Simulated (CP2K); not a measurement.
**CdH2O2 (SMILES [OH][Cd][OH]): a chain of runs**

We compute a structure relaxation (PM3), then a short trajectory (PM3) of CdH2O2. 

The results are computed with CP2K 2026.2.

5 further runs of the same task are left out: 1 that didn't finish, 4 set aside as unsound or not needed.

## Step 1: Starting point

The species is CdH2O2 (5 atoms), meant as a singlet with charge 0. SMILES: `[OH][Cd][OH]`. Geometry: a GFN2-xTB relaxation, a rough one for these elements and not checked as a minimum. The run starts from this shape.

Bond lengths: O1–Cd2 1.925 Å, Cd2–O3 1.914 Å, O1–H4 0.961 Å, O3–H5 0.965 Å. Angles: O1–Cd2–O3 112.2°, Cd2–O1–H4 116.7°, Cd2–O3–H5 99.9°.

## Step 2: A structure relaxation at PM3 (run 1)

The input, molecule.xyz:

```xyz
5

O     -1.276430     0.378160    -0.254520
Cd     0.093970    -0.963010    -0.081640
O      1.788980    -0.209550     0.391790
H     -2.155520     0.069980    -0.490990
H      1.549000     0.724430     0.435360
```

The input, gas.inp:

```
&GLOBAL
   PROJECT_NAME gas
   RUN_TYPE GEO_OPT
   PRINT_LEVEL LOW
&END GLOBAL

&FORCE_EVAL
   METHOD Quickstep
   &DFT
      &QS
         METHOD PM3
         EPS_DEFAULT 1.0E-10
         &SE
            &COULOMB
               CUTOFF [angstrom] 50
               RC_RANGE [angstrom] 0
            &END COULOMB
            &EXCHANGE
               CUTOFF [angstrom] 50
               RC_RANGE [angstrom] 0
            &END EXCHANGE
         &END SE
      &END QS
      # cluster boundary conditions
      &POISSON
         PERIODIC NONE
         POISSON_SOLVER ANALYTIC
      &END POISSON
      # self-consistent field
      &SCF
         SCF_GUESS ATOMIC
         EPS_SCF 1.0E-06
         MAX_SCF 150
         ADDED_MOS 8
         &DIAGONALIZATION
            ALGORITHM STANDARD
         &END DIAGONALIZATION
         &MIXING
            METHOD DIRECT_P_MIXING
            ALPHA 0.4
         &END MIXING
         &SMEAR ON
            METHOD FERMI_DIRAC
            ELECTRONIC_TEMPERATURE [K] 300
         &END SMEAR
      &END SCF
      &PRINT
         &MOMENTS
            PERIODIC F
            REFERENCE COM
            MAX_MOMENT 1
         &END MOMENTS
         &MULLIKEN OFF
         &END MULLIKEN
         &HIRSHFELD OFF
         &END HIRSHFELD
      &END PRINT
   &END DFT
   # structure
   &SUBSYS
      &CELL
         ABC 13.9 11.7 10.9
         PERIODIC NONE
      &END CELL
      &TOPOLOGY
         COORD_FILE_NAME molecule.xyz
         COORD_FILE_FORMAT XYZ
         &CENTER_COORDINATES
         &END CENTER_COORDINATES
      &END TOPOLOGY
   &END SUBSYS
&END FORCE_EVAL

&MOTION
   &GEO_OPT
      OPTIMIZER LBFGS
      MAX_ITER 100
      MAX_FORCE 4.5E-04
      RMS_FORCE 3.0E-04
   &END GEO_OPT
   &PRINT
      &TRAJECTORY
         &EACH
            GEO_OPT 1
         &END EACH
      &END TRAJECTORY
      &FORCES ON
         &EACH
            GEO_OPT 1
         &END EACH
      &END FORCES
      &RESTART OFF
      &END RESTART
      &RESTART_HISTORY OFF
      &END RESTART_HISTORY
   &END PRINT
&END MOTION
```

Run with:

```sh
OMP_NUM_THREADS=1 cp2k.psmp gas.inp > gas.out
```

Log:

```text
CP2K| version string:                                       CP2K version 2026.2
[...]
 GLOBAL| Method name                                                        CP2K
[...]
 GLOBAL| Run type                                                        GEO_OPT
[...]
 *** WARNING in qs_environment.F:2210 :: More added MOs requested than     ***
 *** available. The full set of unoccupied MOs will be used. Use           ***
 *** 'ADDED_MOS -1' to always use all available MOs and to get rid of this ***
[...]
                             - Atoms:                                          5
[...]
                             - Spherical basis functions:                     14
[...]
 Number of electrons:                                                         16
[...]
     1 P_Mix/Diag. 0.40E+00    0.0     0.79429916       -19.2552089908 -1.93E+01
[...]
  *** SCF run converged in    14 steps ***
[...]
 ENERGY| Total FORCE_EVAL ( QS ) energy [hartree]            -23.449179784479917
[...]
 OPT| Step number                                                              1
[...]
 OPT| Total energy [hartree]                                      -23.4518434556
[...]
 OPT| Step number                                                             21
[...]
 OPT| Total energy [hartree]                                      -23.4809440847
[...]
 OPT| Step number                                                             22
[...]
 OPT| Total energy [hartree]                                      -23.4809446755
[...]
 ***                    GEOMETRY OPTIMIZATION COMPLETED                      ***
[...]
     1 P_Mix/Diag. 0.40E+00    0.0     0.00000017       -23.4809446755 -2.35E+01
  *** SCF run converged in     1 steps ***
  Core-core repulsion energy [eV]:                            485.80325681472362
  Core Hamiltonian energy [eV]:                             -1108.21475129524174
  Two-electron integral energy [eV]:                          -33.07500879906133
  Electronic energy [eV]:                                   -1124.75225569477243
  Electronic entropic energy:                                  -0.00000000000000
  Fermi energy:                                                -0.01849217874605
  Total energy [eV]:                                         -638.94899888004886
  Atomic reference energy [eV]:                               638.12410949314972
  Heat of formation [kcal/mol]:                               -19.02240266975491
[...]
 SE_DIPOLE| Moment [Debye]         -0.00050343       0.00199164       0.00160155
 SE_DIPOLE| Derivative [a.u.]       0.00000000       0.00000000       0.00000000
 ENERGY| Total FORCE_EVAL ( QS ) energy [hartree]            -23.480944675516781
[...]
```

Run time: 1.6 s. Hardware: 1 thread of AMD EPYC 7R43 (Zen 3), shared host; peak memory 0.18 GiB.

Steps, from the record of the run:

| step | energy from the first frame kept (eV) | largest force (eV/Å) |
| --- | --- | --- |
| 1 | 0.0000 | 1.1899 |
| 2 | -0.0336 | 0.9616 |
| 3 | -0.0912 | 0.6159 |
| 4 | -0.1122 | 1.5332 |
| 5 | -0.1466 | 0.8144 |
| 6 | -0.2187 | 0.8613 |
| 7 | -0.3119 | 1.5923 |
| 8 | -0.4023 | 1.8637 |
| 9 | -0.5017 | 2.4688 |
| 10 | -0.6147 | 2.3112 |
| 11 | -0.7003 | 0.5280 |
| 12 | -0.7265 | 0.9688 |
| 13 | -0.7420 | 1.1943 |
| 14 | -0.7714 | 0.8433 |
| 15 | -0.7797 | 0.6733 |
| 16 | -0.7881 | 0.4857 |
| 17 | -0.7905 | 0.2451 |
| 18 | -0.7913 | 0.1005 |
| 19 | -0.7916 | 0.0440 |
| 20 | -0.7918 | 0.0260 |
| 21 | -0.7919 | 0.0257 |
| 22 | -0.7919 | 0.0049 |
| 23 | -0.7919 | 0.0049 |

After the run. Bond lengths: O1–Cd2 1.993 Å, Cd2–O3 1.993 Å, O1–H4 0.941 Å, O3–H5 0.941 Å. Angles: O1–Cd2–O3 180.0°, Cd2–O1–H4 110.5°, Cd2–O3–H5 110.5°.

## Step 3: A short trajectory at PM3 (NVE dynamics) (run 2)

The input, molecule.xyz:

```xyz
5

O      5.216336     6.335231     5.073365
Cd     7.133228     5.969016     5.478051
O      9.049980     5.603493     5.882710
H      4.761014     5.534278     4.882796
H      9.505792     6.404442     6.072153
```

The input, calc.inp:

```
&GLOBAL
   PROJECT calc
   RUN_TYPE MD
   PRINT_LEVEL LOW
   SEED 823
&END GLOBAL

&FORCE_EVAL
   METHOD QUICKSTEP
   &DFT
      &QS
         METHOD PM3
         EPS_DEFAULT 1.0E-10
         &SE
            &COULOMB
               CUTOFF [angstrom] 50
               RC_RANGE [angstrom] 0
            &END COULOMB
            &EXCHANGE
               CUTOFF [angstrom] 50
               RC_RANGE [angstrom] 0
            &END EXCHANGE
         &END SE
      &END QS
      &POISSON
         PERIODIC NONE
         POISSON_SOLVER ANALYTIC
      &END POISSON
      &SCF
         SCF_GUESS ATOMIC
         EPS_SCF 1.0E-06
         MAX_SCF 150
         ADDED_MOS 8
         &DIAGONALIZATION
            ALGORITHM STANDARD
         &END DIAGONALIZATION
         &MIXING
            METHOD DIRECT_P_MIXING
            ALPHA 0.4
         &END MIXING
         &SMEAR ON
            METHOD FERMI_DIRAC
            ELECTRONIC_TEMPERATURE [K] 300
         &END SMEAR
      &END SCF
      &PRINT
         &MOMENTS
            PERIODIC F
            REFERENCE COM
            MAX_MOMENT 1
         &END MOMENTS
         &MULLIKEN OFF
         &END MULLIKEN
         &HIRSHFELD OFF
         &END HIRSHFELD
      &END PRINT
   &END DFT
   &SUBSYS
      &CELL
         ABC 14.7 10.9 11.2
         PERIODIC NONE
      &END CELL
      &TOPOLOGY
         COORD_FILE_NAME molecule.xyz
         COORD_FILE_FORMAT XYZ
         &CENTER_COORDINATES
         &END CENTER_COORDINATES
      &END TOPOLOGY
   &END SUBSYS
&END FORCE_EVAL

&MOTION
   &MD
      ENSEMBLE NVE
      STEPS 30
      TIMESTEP 1
      TEMPERATURE 800
   &END MD
   &PRINT
      &TRAJECTORY
         &EACH
            MD 1
         &END EACH
      &END TRAJECTORY
      &FORCES ON
         &EACH
            MD 1
         &END EACH
      &END FORCES
      &RESTART OFF
      &END RESTART
      &RESTART_HISTORY OFF
      &END RESTART_HISTORY
   &END PRINT
&END MOTION
```

Run with:

```sh
OMP_NUM_THREADS=1 cp2k.psmp -i calc.inp -o calc.out
```

Log:

```text
CP2K| version string:                                       CP2K version 2026.2
[...]
 GLOBAL| Method name                                                        CP2K
[...]
 GLOBAL| Run type                                                             MD
[...]
 *** WARNING in qs_environment.F:2210 :: More added MOs requested than     ***
 *** available. The full set of unoccupied MOs will be used. Use           ***
 *** 'ADDED_MOS -1' to always use all available MOs and to get rid of this ***
[...]
                             - Atoms:                                          5
[...]
                             - Spherical basis functions:                     14
[...]
 Number of electrons:                                                         16
[...]
     1 P_Mix/Diag. 0.40E+00    0.0     0.71473201       -19.2730203994 -1.93E+01
[...]
  *** SCF run converged in    15 steps ***
[...]
 ENERGY| Total FORCE_EVAL ( QS ) energy [hartree]            -23.480944675430504
[...]
 MD| Step number                                                               1
[...]
    11 DIIS/Diag.  0.77E-07    0.0     0.00000029       -23.4765495719 -6.65E-12
  *** SCF run converged in    11 steps ***
  Core-core repulsion energy [eV]:                            480.53201468437072
  Core Hamiltonian energy [eV]:                             -1109.50670441400598
  Two-electron integral energy [eV]:                          -19.70942459688045
  Electronic energy [eV]:                                   -1119.36141671244627
  Electronic entropic energy:                                  -0.00000000000000
  Fermi energy:                                                -0.02508979645255
  Total energy [eV]:                                         -638.82940202807561
  Atomic reference energy [eV]:                               638.12410949314972
  Heat of formation [kcal/mol]:                               -16.26443352576713
[...]
 SE_DIPOLE| Moment [Debye]          0.06931664       1.14316149       1.36567631
 SE_DIPOLE| Derivative [a.u.]       0.00049313      -0.00002254      -0.00004791
 ENERGY| Total FORCE_EVAL ( QS ) energy [hartree]            -23.476549571886558
[...]
 MD| Temperature [K]                             493.376262           516.007064
[...]
```

Wall time 1.9 s (1 thread of AMD EPYC 7R43 (Zen 3), shared host); peak memory 0.18 GiB.

The path in brief:

| step | potential energy change (eV) | largest force (eV/Å) | temperature (K) |
| --- | --- | --- | --- |
| 0 | 0.0000 | 0.0049 | 800 |
| 2 | 0.0396 | 1.4622 | 705 |
| 4 | 0.0468 | 1.0585 | 681 |
| 6 | 0.0943 | 1.1836 | 564 |
| 8 | 0.1287 | 1.1284 | 471 |
| 10 | 0.1756 | 1.7813 | 354 |
| 12 | 0.1811 | 1.7326 | 338 |
| 14 | 0.1765 | 1.4721 | 351 |
| 16 | 0.1524 | 1.5166 | 411 |
| 18 | 0.1312 | 1.6806 | 466 |
| 20 | 0.1092 | 1.7218 | 524 |
| 22 | 0.0738 | 1.1888 | 612 |
| 24 | 0.0744 | 1.5010 | 613 |
| 26 | 0.0888 | 1.0160 | 574 |
| 28 | 0.1187 | 1.4260 | 500 |
| 30 | 0.1196 | 0.9935 | 493 |

## Step 4: What came out

| quantity | value |
| --- | --- |
| run 1, PM3: total energy at the end | -23.48094 Eh |
| run 1, PM3: dipole moment | 0.00 D |
| run 1, PM3: heat of formation | -19.0 kcal/mol |
| run 2, PM3: potential energy of the last frame | -23.47655 Eh |

**Reading.** The optimisation (run 1, PM3) took 22 steps. The run spans only 30 fs, so it is not equilibrated: the temperature averages 520 K over its second half, against 800 K at the start, as kinetic energy flows into the vibrations of a start near a minimum.
